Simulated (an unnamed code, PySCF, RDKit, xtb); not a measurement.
# Which structure has the formula C2H5BeBr?, part 2 of 2

Task: start from the formula C2H5BeBr, draw up candidate structures, narrow them down in stages, and characterise the one that lies lowest at 298.15 K.

xtb, the unnamed code and PySCF; isolated molecules. The steps go on from the part before.

### Step 12. Density, orbitals and dipole (PBE0/def2-TZVPD)

The input, input.yaml:

```yaml
basis:
  gaussian:
    orbitals: def2-TZVPD
crystal:
  periodic: [false, false, false]
  atoms:
    - {symbol: C, position_ang: [-0.623903, -0.455603, 1.227606]}
    - {symbol: C, position_ang: [-0.883739, 0.494907, 0.040485]}
    - {symbol: Be, position_ang: [-1.375702, -0.206728, -1.397300]}
    - {symbol: Br, position_ang: [-1.954326, -1.027287, -3.091215]}
    - {symbol: H, position_ang: [-1.526638, -1.027982, 1.498485]}
    - {symbol: H, position_ang: [-0.303702, 0.088714, 2.132302]}
    - {symbol: H, position_ang: [0.165017, -1.190942, 0.997806]}
    - {symbol: H, position_ang: [0.029607, 1.089519, -0.163363]}
    - {symbol: H, position_ang: [-1.642236, 1.249690, 0.330816]}
output:
  forces: true
  orbitals: {seedname: orbitals}
hamiltonian:
  xc: {name: PBE0}
```

Command:

```sh
dft run input.yaml --threads 2 --pin off --max-ram 4350MiB --events-out events.jsonl --progress --plain --runs-dir runs
```

Log, shortened:

```text
Warning: RAYON_NUM_THREADS=2 ignored (pool sized by the plan → 2); use --threads N
Functional definition: PBE0
  name "PBE0"
[...]
1232 factors; their error is unknown
[...]
mean field -72594.44418252 eV, -2667.7966174262 hartree, gradient 3.8e-5 eV, S^2 0.000000; 0 other end points of the search recorded, 0 dependent functions left out
[...]
reference -72594.44422870 eV, -2667.7966191230 hartree; 28, 28 occupied and 170, 170 virtual orbitals, 1232 factors
Total energy: -72594.44422870 eV, -2667.7966191230 hartree
Atom 0 at    -0.623903    -0.455603     1.227606 Å, force     0.015004    -0.079162     0.076439 eV/Å
Atom 1 at    -0.883739     0.494907     0.040485 Å, force     0.114755     0.281737     0.297209 eV/Å
Atom 2 at    -1.375702    -0.206728    -1.397300 Å, force    -0.043924    -0.086821    -0.120598 eV/Å
Atom 3 at    -1.954326    -1.027287    -3.091215 Å, force     0.017120     0.027539     0.049354 eV/Å
Atom 4 at    -1.526638    -1.027982     1.498485 Å, force     0.250748     0.165430    -0.088691 eV/Å
Atom 5 at    -0.303702     0.088714     2.132302 Å, force    -0.092040    -0.132986    -0.267360 eV/Å
Atom 6 at     0.165017    -1.190942     0.997806 Å, force    -0.225117     0.211365     0.052302 eV/Å
Atom 7 at     0.029607     1.089519    -0.163363 Å, force    -0.247850    -0.171551     0.068573 eV/Å
Atom 8 at    -1.642236     1.249690     0.330816 Å, force     0.211304    -0.215551    -0.067229 eV/Å
Dipole moment:     0.072693     0.115751     0.208817 e Å
```

Run time: 5.1 s. Hardware: 2 threads of Arm Neoverse V2, shared host.

### Step 13. Frequencies after a tight-binding relaxation (GFN2-xTB)

The input, start.xyz:

```xyz
9
c659a
C     -0.623903    -0.455603     1.227606
C     -0.883739     0.494907     0.040485
Be    -1.375702    -0.206728    -1.397300
Br    -1.954326    -1.027287    -3.091215
H     -1.526638    -1.027982     1.498485
H     -0.303702     0.088714     2.132302
H      0.165017    -1.190942     0.997806
H      0.029607     1.089519    -0.163363
H     -1.642236     1.249690     0.330816
```

Command:

```sh
xtb start.xyz --gfn 2 --ohess tight
```

Log, shortened:

```text
* xtb version 6.7.1
[...]
          :  # basis functions                  27          :
[...]
          :  # electrons                        22          :
[...]
          :  Hamiltonian                  GFN2-xTB          :
[...]
          :  net charge                          0          :
          :  unpaired electrons                  0          :
[...]
   *** convergence criteria satisfied after 34 iterations ***
[...]
   *** GEOMETRY OPTIMIZATION CONVERGED AFTER 9 ITERATIONS ***
[...]
   *** convergence criteria satisfied after 3 iterations ***
[...]
         ::                     SUMMARY                     ::
         :::::::::::::::::::::::::::::::::::::::::::::::::::::
         :: total energy             -11.625651761971 Eh    ::
         :: gradient norm              0.000074552668 Eh/a0 ::
         :: HOMO-LUMO gap              5.180653235532 eV    ::
         ::.................................................::
         :: SCC energy               -11.746318189111 Eh    ::
         :: -> isotropic ES           -0.026611171800 Eh    ::
         :: -> anisotropic ES          0.003474960496 Eh    ::
         :: -> anisotropic XC         -0.002137583610 Eh    ::
         :: -> dispersion             -0.003549648174 Eh    ::
         :: repulsion energy           0.120666427140 Eh    ::
         :: add. restraining           0.000000000000 Eh    ::
         :: total charge              -0.000000000000 e     ::
         :::::::::::::::::::::::::::::::::::::::::::::::::::::
[...]
        11        2.0000           -0.3991786             -10.8622 (HOMO)
        12                         -0.2087904              -5.6815 (LUMO)
[...]
molecular dipole:
                 x           y           z       tot (Debye)
 q only:        0.209       0.366       0.593
   full:        0.387       0.577       1.128       3.368
molecular quadrupole (traceless):
[...]
          | TOTAL ENERGY              -11.625651762986 Eh   |
          | TOTAL ENTHALPY            -11.552712563897 Eh   |
          | TOTAL FREE ENERGY         -11.590490465916 Eh   |
          | GRADIENT NORM               0.000074551857 Eh/α |
[...]
```

### Step 14. Electronic excitations (TD-B3LYP/def2-SVPD)

An in-house driver calls PySCF's response routines at TD-B3LYP/def2-SVPD; it has no typed input.

Log:

```text
coarse grid: 35136 points
cycle   1  E = -2667.8090502850  dE = -9.363e-01  |g| = 4.130e-01  |ddm| = 4.152e+00
cycle   2  E = -2667.7798764230  dE =  2.917e-02  |g| = 5.176e-01  |ddm| = 1.167e+00
cycle   3  E = -2667.8553421665  dE = -7.547e-02  |g| = 4.338e-02  |ddm| = 6.305e-01
cycle   4  E = -2667.8557693414  dE = -4.272e-04  |g| = 1.025e-02  |ddm| = 8.474e-02
cycle   5  E = -2667.8557936100  dE = -2.427e-05  |g| = 6.775e-03  |ddm| = 2.695e-02
cycle   6  E = -2667.8558034964  dE = -9.886e-06  |g| = 2.912e-04  |ddm| = 1.088e-02
final grid: 73384 points
cycle   7  E = -2667.8557674357  dE = -3.022e-08  |g| = 3.130e-04  |ddm| = 3.431e-03
cycle   8  E = -2667.8557674244  dE =  1.132e-08  |g| = 3.724e-04  |ddm| = 1.146e-03
cycle   9  E = -2667.8557674641  dE = -3.977e-08  |g| = 3.613e-05  |ddm| = 5.833e-04
cycle  10  E = -2667.8557674644  dE = -2.919e-10  |g| = 3.574e-06  |ddm| = 5.092e-05
converged SCF energy = -2667.8557674644

Static polarisability (au): isotropic 62.529, principal 53.501 56.824 77.261

Singlet excitations
state   eV       nm        f      main configurations
  1   6.3565    195.1   0.01417   H->L 0.98
  2   6.5308    189.8   0.00913   H->L+1 0.97
  3   6.7836    182.8   0.00008   H-1->L 0.95
  4   6.8365    181.4   0.04615   H->L+2 0.89
  5   6.8747    180.3   0.01061   H-2->L 0.51, H-1->L+1 0.41
  6   6.9311    178.9   0.00002   H-2->L+1 0.97
  7   7.2664    170.6   0.07529   H-1->L+2 0.96
  8   7.2759    170.4   0.07840   H-2->L+2 0.95

Triplet excitations (Tamm-Dancoff, eV): 5.8256 5.9789 6.4024
```

The roots found:

| excited state | energy (eV) | strength |
| --- | --- | --- |
| 1 | 6.356 | 0.0142 |
| 2 | 6.531 | 0.0091 |
| 3 | 6.784 | 0.0001 |
| 4 | 6.837 | 0.0461 |
| 5 | 6.875 | 0.0106 |
| 6 | 6.931 | 0.0000 |
| 7 | 7.266 | 0.0753 |
| 8 | 7.276 | 0.0784 |

### Step 15. NMR shieldings (GIAO PBE0/pcSseg-1)

An in-house driver calls PySCF's response routines at GIAO PBE0/pcSseg-1; it has no typed input.

Log:

```text
coarse grid: 35136 points
cycle   1  E = -2667.4324039600  dE = -1.049e+00  |g| = 7.564e-01  |ddm| = 2.634e+00
cycle   2  E = -2667.4255458898  dE =  6.858e-03  |g| = 5.080e-01  |ddm| = 6.501e-01
cycle   3  E = -2667.4681579899  dE = -4.261e-02  |g| = 1.611e-01  |ddm| = 4.628e-01
cycle   4  E = -2667.4747929800  dE = -6.635e-03  |g| = 1.955e-02  |ddm| = 1.340e-01
cycle   5  E = -2667.4748543431  dE = -6.136e-05  |g| = 3.787e-03  |ddm| = 1.720e-02
cycle   6  E = -2667.4748586461  dE = -4.303e-06  |g| = 1.205e-03  |ddm| = 4.703e-03
final grid: 73384 points
cycle   7  E = -2667.4748500231  dE =  7.912e-08  |g| = 1.397e-03  |ddm| = 2.342e-03
cycle   8  E = -2667.4748498627  dE =  1.604e-07  |g| = 1.655e-03  |ddm| = 2.592e-03
cycle   9  E = -2667.4748504803  dE = -6.176e-07  |g| = 3.598e-05  |ddm| = 1.392e-03
cycle  10  E = -2667.4748504806  dE = -3.010e-10  |g| = 3.676e-06  |ddm| = 3.338e-05
converged SCF energy = -2667.4748504806

GIAO shielding tensors (ppm)
atom      isotropic    diamagn.    paramagn.     s11        s22        s33       span
  0 C      175.042     244.518     -69.476    169.313    169.717    186.096     16.783
  1 C      183.918     249.845     -65.928    177.026    181.249    193.477     16.451
  2 Be      86.026     143.801     -57.775     45.952     47.314    164.812    118.860
  3 Br    2639.287    3126.462    -487.175   2402.601   2404.705   3110.556    707.955
  4 H       30.292      28.216       2.075     25.850     28.717     36.309     10.459
  5 H       30.052      28.460       1.592     25.047     27.634     37.475     12.428
  6 H       30.292      29.477       0.815     25.847     28.720     36.307     10.460
  7 H       31.106      30.399       0.707     26.685     29.588     37.044     10.359
  8 H       31.106      28.710       2.396     26.685     29.587     37.045     10.360
```

Isotropic shieldings, averaged over atoms that the bond graph makes equivalent (absolute, not shifts; non-relativistic, which misses 10 ppm and more beside bromine and heavier atoms):

| atoms | shielding (ppm) |
| --- | --- |
| C1 | 175.0 |
| C2 | 183.9 |
| Be3 | 86.0 |
| Br4 | 2639.3 |
| H5, H6, H7 | 30.21 |
| H8, H9 | 31.11 |

### Step 16. The cation at the same geometry (PBE0/def2-TZVPD)

The input, input.yaml:

```yaml
basis:
  gaussian:
    orbitals: def2-TZVPD
crystal:
  periodic: [false, false, false]
  atoms:
    - symbol: C
      position_ang: [-0.623903, -0.455603, 1.227606]
    - symbol: C
      position_ang: [-0.883739, 0.494907, 0.040485]
    - symbol: Be
      position_ang: [-1.375702, -0.206728, -1.397300]
    - symbol: Br
      position_ang: [-1.954326, -1.027287, -3.091215]
    - symbol: H
      position_ang: [-1.526638, -1.027982, 1.498485]
    - symbol: H
      position_ang: [-0.303702, 0.088714, 2.132302]
    - symbol: H
      position_ang: [0.165017, -1.190942, 0.997806]
    - symbol: H
      position_ang: [0.029607, 1.089519, -0.163363]
    - symbol: H
      position_ang: [-1.642236, 1.249690, 0.330816]
magnetization:
  spin_polarized: true
  initial_magnetization: 1
hamiltonian:
  xc: pbe0
total_charge: 1
```

Command:

```sh
dft run input.yaml --threads 2 --pin off --max-ram 4350MiB --events-out events.jsonl --progress --plain --runs-dir runs
```

Log, shortened:

```text
Warning: RAYON_NUM_THREADS=2 ignored (pool sized by the plan → 2); use --threads N
[... 2 set-up lines as earlier in the session ...]
[...]
1232 factors; their error is unknown
[...]
mean field -72584.11656470 eV, -2667.4170844715 hartree, gradient 1.3e-6 eV, S^2 0.755319; 6 other end points of the search recorded, 0 dependent functions left out
reference -72584.11660220 eV, -2667.4170858494 hartree; 28, 27 occupied and 170, 171 virtual orbitals, 1232 factors
Total energy: -72584.11660220 eV, -2667.4170858494 hartree
```

Run time: 2.8 min. Hardware: 2 threads of Arm Neoverse V2, shared host; peak memory 0.92 GiB.

Difference from the parent: 10.33 eV.

### Step 17. The anion at the same geometry (PBE0/def2-TZVPD)

input.yaml, as its differences from that of step 16:

```diff
@@ -1,4 +1 @@
-basis:
-  gaussian:
-    orbitals: def2-TZVPD
 crystal:
@@ -24,7 +21,7 @@
       position_ang: [-1.642236, 1.249690, 0.330816]
-magnetization:
-  spin_polarized: true
-  initial_magnetization: 1
-hamiltonian:
-  xc: pbe0
-total_charge: 1
+basis:
+  gaussian: {orbitals: def2-TZVPD}
+total_charge: -1
+magnetization: {spin_polarized: true, initial_magnetization: 1}
+hamiltonian: {xc: {name: PBE0}}
+scf: {lower_state_search: off}
```

Command:

```sh
dft run input.yaml --threads 2 --pin off --max-ram 4350MiB --events-out events.jsonl --progress --plain --runs-dir runs
```

Log, shortened:

```text
Warning: RAYON_NUM_THREADS=2 ignored (pool sized by the plan → 2); use --threads N
[... 2 set-up lines as earlier in the session ...]
[...]
1232 factors; their error is unknown
[...]
mean field -72593.81417380 eV, -2667.7734650326 hartree, gradient 3.8e-6 eV, S^2 0.750397; 0 other end points of the search recorded, 0 dependent functions left out
reference -72593.81420927 eV, -2667.7734663361 hartree; 29, 28 occupied and 169, 170 virtual orbitals, 1232 factors
Total energy: -72593.81420927 eV, -2667.7734663361 hartree
Checks for a lower state left out: stability, starts, cluster_reference, orbital_swaps, neighbouring_geometries, increment
```

Wall time 8.7 s (2 threads of Arm Neoverse V2, shared host); peak memory 0.53 GiB.

Parent less the species with the added electron: -0.63 eV. The extra electron isn't bound at this geometry, so the number measures the basis, not the molecule.

### Step 18. The triplet at the same geometry (PBE0/def2-TZVPD)

The input, input.yaml:

```yaml
crystal:
  periodic: [false, false, false]
  atoms:
    - {symbol: C, position_ang: [-0.623903, -0.455603, 1.227606]}
    - {symbol: C, position_ang: [-0.883739, 0.494907, 0.040485]}
    - {symbol: Be, position_ang: [-1.375702, -0.206728, -1.397300]}
    - {symbol: Br, position_ang: [-1.954326, -1.027287, -3.091215]}
    - {symbol: H, position_ang: [-1.526638, -1.027982, 1.498485]}
    - {symbol: H, position_ang: [-0.303702, 0.088714, 2.132302]}
    - {symbol: H, position_ang: [0.165017, -1.190942, 0.997806]}
    - {symbol: H, position_ang: [0.029607, 1.089519, -0.163363]}
    - {symbol: H, position_ang: [-1.642236, 1.249690, 0.330816]}
basis:
  gaussian:
    orbitals: def2-TZVPD
magnetization:
  spin_polarized: true
  initial_magnetization: 2
hamiltonian:
  xc: pbe0
```

Command:

```sh
dft run input.yaml --threads 2 --pin off --max-ram 4350MiB --events-out events.jsonl --progress --plain --runs-dir runs
```

Log, shortened:

```text
Warning: RAYON_NUM_THREADS=2 ignored (pool sized by the plan → 2); use --threads N
[... 2 set-up lines as earlier in the session ...]
[...]
1232 factors; their error is unknown
[...]
mean field -72588.44568631 eV, -2667.5761767562 hartree, gradient 4.0e-6 eV, S^2 2.005627; 9 other end points of the search recorded, 0 dependent functions left out
reference -72588.44574620 eV, -2667.5761789570 hartree; 29, 27 occupied and 169, 171 virtual orbitals, 1232 factors
Total energy: -72588.44574620 eV, -2667.5761789570 hartree
```

Wall time 62 s (2 threads of Arm Neoverse V2, shared host); peak memory 0.87 GiB.

It lies 6.00 eV above the singlet.

### Step 19. Summary of results

The summary covers parts 1 to 2.

| quantity | value |
| --- | --- |
| lowest structure found | C[CH2][Be][Br], singlet, Cs |
| next finalist | [CH3][CH]1[BeH][Br]1 ‡, singlet, 47.8 kcal/mol higher in G |
| share at equilibrium, among the finalists | 100.0 % |
| funnel | 12 starts, 9 minima at GFN2-xTB, 8 screening runs, 3 relaxed, 3 ranked |
| harmonic wavenumbers, lowest and highest (B3LYP-D3(BJ)/def2-SVP) | 99 and 3096 cm⁻¹ |
| rotational constants, same geometry | 0.8623, 0.04474, 0.04322 cm⁻¹ |
| dipole moment (PBE0/def2-TZVPD) | 1.20 D |
| HOMO energy (PBE0/def2-TZVPD) | -8.15 eV |
| LUMO energy (PBE0/def2-TZVPD) | -0.37 eV |
| HOMO–LUMO gap (PBE0/def2-TZVPD) | 7.79 eV |
| lowest excitation (TD-B3LYP/def2-SVPD) | 6.36 eV (f = 0.014) |
| strongest of the states computed, same level | 7.28 eV (f = 0.078) |
| lowest triplet excitation, same level, Tamm-Dancoff | 5.83 eV |
| vertical ionisation energy | 10.33 eV |
| vertical electron affinity | -0.63 eV (unbound: the value depends on the basis) |
| vertical triplet less singlet | +6.00 eV |

**Reading.** The search ends on `C[CH2][Be][Br]`. The margin of 47.8 kcal/mol over the next finalist is beyond the usual error of the last level; it says nothing of structures that weren't ranked. GFN2-xTB, HF/STO-3G, r2SCAN-D4/def2-SVP, B3LYP-D3(BJ)/def2-SVP, HF/def2-TZVP and MP2/def2-TZVP already put its bonding pattern lowest among the structures in one piece. The search is not exhaustive (a finite list of starts, one conformer a finalist), so a lower isomer can't be ruled out. Patterns outside the rules of the enumeration were met only by chance. The lowest isomer need not be the one that is made and kept in a bottle, which depends on barriers.

‡ marks the bonded skeleton alone, with all bonds drawn single: no Lewis structure was assigned that passes a check against the bond lengths.
